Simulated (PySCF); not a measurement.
# C₂H₉NOSi: core binding energies at several levels of theory, part 3 of 4

PySCF 2.14.0. Atoms count from 0.

### 7 Core-electron binding energies: HF, X2C

What the job is given:

```
{"job": {"kind": "xps", "xc": "HF"}, "charge": 0, "multiplicity": 1}
C      1.876595     0.125722    -0.686097
N      1.236081    -0.518537     0.434108
Si    -0.136666     0.054576     1.297655
O     -1.631935    -0.400537     0.709777
C     -2.107947    -0.025959    -0.549096
H      2.976830     0.113177    -0.595955
H      1.573651     1.183811    -0.727892
H      1.618720    -0.323482    -1.664089
H      1.518285    -1.482764     0.572652
H     -0.047257     1.548122     1.250712
H     -0.117933    -0.515126     2.668880
H     -1.510817    -0.467750    -1.368993
H     -2.109436     1.072735    -0.687638
H     -3.145002    -0.378840    -0.662248
```

With the program's defaults for keys left out, this is: delta-SCF UKS HF, pcX-2 on the ionised atom, pcseg-1 elsewhere, spin-free X2C.

Log:

```text
ground state, core basis on atom 0 (C), 150 functions
  cycle   1  E = -499.78353105  |g| = 5.57e-01
  cycle   2  E = -499.84831413  |g| = 3.00e-01
  cycle   3  E = -499.86531731  |g| = 6.75e-02
  cycle   4  E = -499.86653450  |g| = 1.33e-02
  cycle   5  E = -499.86658478  |g| = 2.87e-03
  cycle   6  E = -499.86658777  |g| = 7.86e-04
  cycle   7  E = -499.86658804  |g| = 2.65e-04
  E(ground) = -499.86658804 Eh
hole in C 1s of atom 0
  cycle   1  E = -488.60356297  |g| = 1.49e+00
  cycle   2  E = -488.96143368  |g| = 7.46e-01
  cycle   3  E = -489.14117462  |g| = 1.05e-01
  cycle   4  E = -489.14583531  |g| = 2.43e-02
  cycle   5  E = -489.14641429  |g| = 1.62e-02
  cycle   6  E = -489.14686317  |g| = 9.17e-03
  cycle   7  E = -489.14709033  |g| = 2.49e-03
  cycle   8  E = -489.14710500  |g| = 5.81e-04
  cycle   9  E = -489.14710552  |g| = 2.02e-04
  E(ion) = -489.14710552 Eh   <S^2> = 0.7892   hole on atom = 1.000   binding energy = 291.692 eV
ground state, core basis on atom 1 (N), 150 functions
  cycle   1  E = -499.88282167  |g| = 3.25e-02
  cycle   2  E = -499.88293023  |g| = 5.67e-03
  cycle   3  E = -499.88293639  |g| = 2.94e-03
  cycle   4  E = -499.88293815  |g| = 3.99e-04
  E(ground) = -499.88293815 Eh
hole in N 1s of atom 1
  cycle   1  E = -484.33658805  |g| = 1.85e+00
  cycle   2  E = -484.75104609  |g| = 1.02e+00
  cycle   3  E = -485.02983019  |g| = 1.12e-01
  cycle   4  E = -485.03418249  |g| = 2.47e-02
  cycle   5  E = -485.03462619  |g| = 1.53e-02
  cycle   6  E = -485.03487888  |g| = 6.93e-03
  cycle   7  E = -485.03495659  |g| = 2.14e-03
  cycle   8  E = -485.03496342  |g| = 7.42e-04
  cycle   9  E = -485.03496416  |g| = 2.63e-04
  E(ion) = -485.03496416 Eh   <S^2> = 0.7757   hole on atom = 1.000   binding energy = 404.034 eV
ground state, core basis on atom 2 (Si), 161 functions
  cycle   1  E = -499.94815026  |g| = 7.87e-02
  cycle   2  E = -499.94853393  |g| = 1.38e-02
  cycle   3  E = -499.94856279  |g| = 6.41e-03
  cycle   4  E = -499.94857162  |g| = 1.04e-03
  cycle   5  E = -499.94857201  |g| = 3.09e-04
  E(ground) = -499.94857201 Eh
hole in Si 1s of atom 2
  cycle   1  E = -430.99281689  |g| = 4.32e+00
  cycle   2  E = -431.92293250  |g| = 1.00e+00
  cycle   3  E = -432.02272979  |g| = 1.16e-01
  cycle   4  E = -432.02663701  |g| = 4.32e-02
  cycle   5  E = -432.02740801  |g| = 8.18e-03
  cycle   6  E = -432.02745846  |g| = 3.52e-03
  cycle   7  E = -432.02747457  |g| = 1.66e-03
  cycle   8  E = -432.02747964  |g| = 8.86e-04
  cycle   9  E = -432.02748113  |g| = 3.64e-04
  E(ion) = -432.02748113 Eh   <S^2> = 0.7539   hole on atom = 1.000   binding energy = 1848.227 eV
hole in Si 2p of atom 2
  cycle   1  E = -495.70969119  |g| = 1.21e+00
  cycle   2  E = -495.98534968  |g| = 4.03e-01
  cycle   3  E = -496.01754494  |g| = 4.85e-02
  cycle   4  E = -496.01840721  |g| = 2.12e-02
  cycle   5  E = -496.01863584  |g| = 6.42e-03
  cycle   6  E = -496.01867707  |g| = 3.22e-03
  cycle   7  E = -496.01869343  |g| = 1.45e-03
  cycle   8  E = -496.01869698  |g| = 6.91e-04
  cycle   9  E = -496.01869777  |g| = 2.76e-04
  E(ion) = -496.01869777 Eh   <S^2> = 0.7559   hole on atom = 1.002   binding energy = 106.937 eV
  2p3/2 = 106.742 eV   2p1/2 = 107.336 eV
ground state, core basis on atom 3 (O), 150 functions
  cycle   1  E = -499.90335056  |g| = 3.80e-02
  cycle   2  E = -499.90349705  |g| = 8.91e-03
  cycle   3  E = -499.90350919  |g| = 5.02e-03
  cycle   4  E = -499.90351354  |g| = 5.79e-04
  cycle   5  E = -499.90351371  |g| = 2.08e-04
  E(ground) = -499.90351371 Eh
hole in O 1s of atom 3
  cycle   1  E = -479.35096305  |g| = 2.21e+00
  cycle   2  E = -479.87225004  |g| = 1.17e+00
  cycle   3  E = -480.16704916  |g| = 1.07e-01
  cycle   4  E = -480.17032430  |g| = 2.33e-02
  cycle   5  E = -480.17066886  |g| = 1.31e-02
  cycle   6  E = -480.17082642  |g| = 5.23e-03
  cycle   7  E = -480.17085779  |g| = 1.67e-03
  cycle   8  E = -480.17086101  |g| = 5.91e-04
  cycle   9  E = -480.17086153  |g| = 2.42e-04
  E(ion) = -480.17086153 Eh   <S^2> = 0.7687   hole on atom = 1.000   binding energy = 536.953 eV
ground state, core basis on atom 4 (C), 150 functions
  cycle   1  E = -499.86794280  |g| = 4.87e-02
  cycle   2  E = -499.86816716  |g| = 3.06e-02
  cycle   3  E = -499.86833004  |g| = 2.71e-03
  cycle   4  E = -499.86833205  |g| = 5.76e-04
  cycle   5  E = -499.86833219  |g| = 2.65e-04
  E(ground) = -499.86833219 Eh
hole in C 1s of atom 4
  cycle   1  E = -488.58701107  |g| = 1.48e+00
  cycle   2  E = -488.94134622  |g| = 7.56e-01
  cycle   3  E = -489.12099520  |g| = 1.19e-01
  cycle   4  E = -489.12649209  |g| = 3.71e-02
  cycle   5  E = -489.12728973  |g| = 1.83e-02
  cycle   6  E = -489.12786824  |g| = 1.10e-02
  cycle   7  E = -489.12821336  |g| = 3.88e-03
  cycle   8  E = -489.12824945  |g| = 1.67e-03
  cycle   9  E = -489.12825343  |g| = 7.03e-04
  cycle  10  E = -489.12825432  |g| = 3.37e-04
  E(ion) = -489.12825432 Eh   <S^2> = 0.7942   hole on atom = 1.000   binding energy = 292.252 eV
```

Run time: 26 s. Hardware: 1 thread of Arm Neoverse V1, shared host; peak memory 0.71 GiB.

Binding energies by hole, beside the orbital energy of the ground state; the difference holds orbital relaxation and, for a density functional, its self-interaction error:

```tsv
hole	stands for	environment	ΔSCF (eV; 2p as the shell's mean)	−ε (eV)	⟨S²⟩
C1s on C0	C0	methyl carbon bonded to N	291.69	306.5	0.789
N1s on N1	N1	nitrogen bonded to C, Si, H	404.03	423.0	0.776
Si1s on Si2	Si2	silicon bonded to N, O, 2 H	1848.23	1876.4	0.754
Si2p on Si2	Si2	silicon bonded to N, O, 2 H	106.94	115.3	0.756
O1s on O3	O3	oxygen bonded to C, Si	536.95	559.3	0.769
C1s on C4	C4	methyl carbon bonded to O	292.25	307.0	0.794
```

With the spin-orbit splitting: Si2 2p3/2 106.74, 2p1/2 107.34 eV. The table gives each 2p level as the mean over the whole 2p shell (two parts 2p3/2, one part 2p1/2), which differs a little from the single hole in the log.

### 8 X-ray photoelectron lines: SCAN, X2C

Settings changed since step 7:

```diff
@@ -1,2 +1,2 @@
-{"job": {"kind": "xps", "xc": "HF"}, "charge": 0, "multiplicity": 1}
+{"job": {"kind": "xps", "basis": "pcX-1"}, "charge": 0, "multiplicity": 1}
 C      1.876595     0.125722    -0.686097
```

Method: delta-SCF UKS SCAN, pcX-1 on the ionised atom, pcseg-1 elsewhere, spin-free X2C.

Log:

```text
ground state, core basis on atom 0 (C), 129 functions
  cycle   1  E = -501.53145119  |g| = 7.17e-01
  cycle   2  E = -501.27843422  |g| = 1.32e+00
  cycle   3  E = -501.63382950  |g| = 1.48e-01
  cycle   4  E = -501.63725552  |g| = 7.58e-02
  cycle   5  E = -501.63851278  |g| = 1.54e-02
  cycle   6  E = -501.63856387  |g| = 5.54e-03
  cycle   7  E = -501.63857190  |g| = 8.80e-04
  cycle   8  E = -501.63857116  |g| = 2.40e-04
  E(ground) = -501.68203344 Eh
hole in C 1s of atom 0
  cycle   1  E = -490.36983797  |g| = 1.50e+00
  cycle   2  E = -488.68988878  |g| = 2.25e+00
  cycle   3  E = -490.66517602  |g| = 7.49e-01
  cycle   4  E = -490.84609284  |g| = 4.30e-01
  cycle   5  E = -490.91403903  |g| = 9.57e-02
  cycle   6  E = -490.91723695  |g| = 3.59e-02
  cycle   7  E = -490.91776248  |g| = 1.06e-02
  cycle   8  E = -490.91782137  |g| = 4.70e-03
  cycle   9  E = -490.91783884  |g| = 2.07e-03
  cycle  10  E = -490.91784291  |g| = 1.14e-03
  cycle  11  E = -490.91784377  |g| = 2.92e-04
  E(ion) = -490.95958973 Eh   <S^2> = 0.7699   hole on atom = 1.000   binding energy = 291.773 eV
ground state, core basis on atom 1 (N), 129 functions
  cycle   1  E = -501.63888031  |g| = 5.10e-02
  cycle   2  E = -501.63830484  |g| = 7.15e-02
  cycle   3  E = -501.63937737  |g| = 8.88e-03
  cycle   4  E = -501.63938740  |g| = 5.84e-03
  cycle   5  E = -501.63939682  |g| = 1.10e-03
  cycle   6  E = -501.63939538  |g| = 2.43e-04
  E(ground) = -501.68131890 Eh
hole in N 1s of atom 1
  cycle   1  E = -486.07425250  |g| = 1.86e+00
  cycle   2  E = -485.36816683  |g| = 2.09e+00
  cycle   3  E = -486.69270301  |g| = 4.75e-01
  cycle   4  E = -486.71632628  |g| = 3.85e-01
  cycle   5  E = -486.77286217  |g| = 6.40e-02
  cycle   6  E = -486.77442863  |g| = 9.58e-03
  cycle   7  E = -486.77446779  |g| = 4.59e-03
  cycle   8  E = -486.77447968  |g| = 1.24e-03
  cycle   9  E = -486.77448076  |g| = 4.59e-04
  E(ion) = -486.81517060 Eh   <S^2> = 0.7648   hole on atom = 1.000   binding energy = 404.529 eV
ground state, core basis on atom 2 (Si), 141 functions
  cycle   1  E = -501.73906185  |g| = 1.86e-01
  cycle   2  E = -501.73853114  |g| = 7.25e-02
  cycle   3  E = -501.73822837  |g| = 7.70e-02
  cycle   4  E = -501.73953985  |g| = 8.21e-03
  cycle   5  E = -501.73954504  |g| = 1.75e-03
  cycle   6  E = -501.73954639  |g| = 4.01e-04
  E(ground) = -501.74133894 Eh
hole in Si 1s of atom 2
  cycle   1  E = -432.80133780  |g| = 4.35e+00
  cycle   2  E = -432.94038372  |g| = 2.10e+00
  cycle   3  E = -433.50273751  |g| = 8.01e-01
  cycle   4  E = -433.79342238  |g| = 3.41e-01
  cycle   5  E = -433.83900930  |g| = 1.15e-01
  cycle   6  E = -433.84508192  |g| = 2.60e-02
  cycle   7  E = -433.84518458  |g| = 1.98e-02
  cycle   8  E = -433.84533978  |g| = 6.90e-03
  cycle   9  E = -433.84535868  |g| = 1.93e-03
  cycle  10  E = -433.84536153  |g| = 2.48e-04
  E(ion) = -433.85580769 Eh   <S^2> = 0.7520   hole on atom = 1.000   binding energy = 1847.259 eV
hole in Si 2p of atom 2
  cycle   1  E = -497.46049861  |g| = 1.23e+00
  cycle   2  E = -497.34751111  |g| = 1.09e+00
  cycle   3  E = -497.71918579  |g| = 3.26e-01
  cycle   4  E = -497.76704181  |g| = 1.22e-01
  cycle   5  E = -497.77291013  |g| = 3.71e-02
  cycle   6  E = -497.77358365  |g| = 7.63e-03
  cycle   7  E = -497.77360585  |g| = 3.08e-03
  cycle   8  E = -497.77361123  |g| = 6.58e-04
  cycle   9  E = -497.77360926  |g| = 4.80e-04
  E(ion) = -497.78619714 Eh   <S^2> = 0.7512   hole on atom = 1.003   binding energy = 107.625 eV
  2p3/2 = 107.398 eV   2p1/2 = 108.019 eV
ground state, core basis on atom 3 (O), 129 functions
  cycle   1  E = -501.64161203  |g| = 3.43e-02
  cycle   2  E = -501.64162823  |g| = 2.64e-02
  cycle   3  E = -501.64180307  |g| = 1.01e-02
  cycle   4  E = -501.64182257  |g| = 3.98e-03
  cycle   5  E = -501.64182618  |g| = 7.14e-04
  cycle   6  E = -501.64182740  |g| = 2.98e-04
  E(ground) = -501.68276760 Eh
hole in O 1s of atom 3
  cycle   1  E = -481.06022904  |g| = 2.22e+00
  cycle   2  E = -480.17092023  |g| = 2.36e+00
  cycle   3  E = -481.69665014  |g| = 6.48e-01
  cycle   4  E = -481.76478977  |g| = 4.76e-01
  cycle   5  E = -481.87282633  |g| = 9.28e-02
  cycle   6  E = -481.87652767  |g| = 2.12e-02
  cycle   7  E = -481.87672634  |g| = 7.07e-03
  cycle   8  E = -481.87675038  |g| = 1.41e-03
  cycle   9  E = -481.87675294  |g| = 7.30e-04
  cycle  10  E = -481.87675286  |g| = 2.85e-04
  E(ion) = -481.91937105 Eh   <S^2> = 0.7624   hole on atom = 1.000   binding energy = 537.789 eV
ground state, core basis on atom 4 (C), 129 functions
  cycle   1  E = -501.63826686  |g| = 3.85e-02
  cycle   2  E = -501.63781589  |g| = 5.83e-02
  cycle   3  E = -501.63854105  |g| = 8.83e-03
  cycle   4  E = -501.63854935  |g| = 5.17e-03
  cycle   5  E = -501.63855671  |g| = 3.62e-04
  E(ground) = -501.68200743 Eh
hole in C 1s of atom 4
  cycle   1  E = -490.35376446  |g| = 1.49e+00
  cycle   2  E = -487.78865622  |g| = 2.40e+00
  cycle   3  E = -490.36170013  |g| = 1.09e+00
  cycle   4  E = -490.83509843  |g| = 4.01e-01
  cycle   5  E = -490.89017185  |g| = 1.53e-01
  cycle   6  E = -490.89655541  |g| = 7.38e-02
  cycle   7  E = -490.89896290  |g| = 1.27e-02
  cycle   8  E = -490.89904530  |g| = 4.07e-03
  cycle   9  E = -490.89905599  |g| = 1.55e-03
  cycle  10  E = -490.89905888  |g| = 8.80e-04
  cycle  11  E = -490.89905915  |g| = 3.45e-04
  E(ion) = -490.94180758 Eh   <S^2> = 0.7709   hole on atom = 1.000   binding energy = 292.256 eV
```

It took 35 s on 1 thread of Arm Neoverse V1, shared host; peak memory 0.53 GiB.

Binding energies by hole, beside the orbital energy of the ground state; the difference holds orbital relaxation and, for a density functional, its self-interaction error:

```tsv
hole	stands for	environment	ΔSCF (eV; 2p as the shell's mean)	−ε (eV)	⟨S²⟩
C1s on C0	C0	methyl carbon bonded to N	291.77	274.3	0.770
N1s on N1	N1	nitrogen bonded to C, Si, H	404.53	385.4	0.765
Si1s on Si2	Si2	silicon bonded to N, O, 2 H	1847.26	1793.7	0.752
Si2p on Si2	Si2	silicon bonded to N, O, 2 H	107.60	96.5	0.751
O1s on O3	O3	oxygen bonded to C, Si	537.79	516.0	0.762
C1s on C4	C4	methyl carbon bonded to O	292.26	274.7	0.771
```

With the spin-orbit splitting: Si2 2p3/2 107.40, 2p1/2 108.02 eV. The table gives each 2p level as the mean over the whole 2p shell (two parts 2p3/2, one part 2p1/2), which differs a little from the single hole in the log.

(Continued in part 4 of 4.)
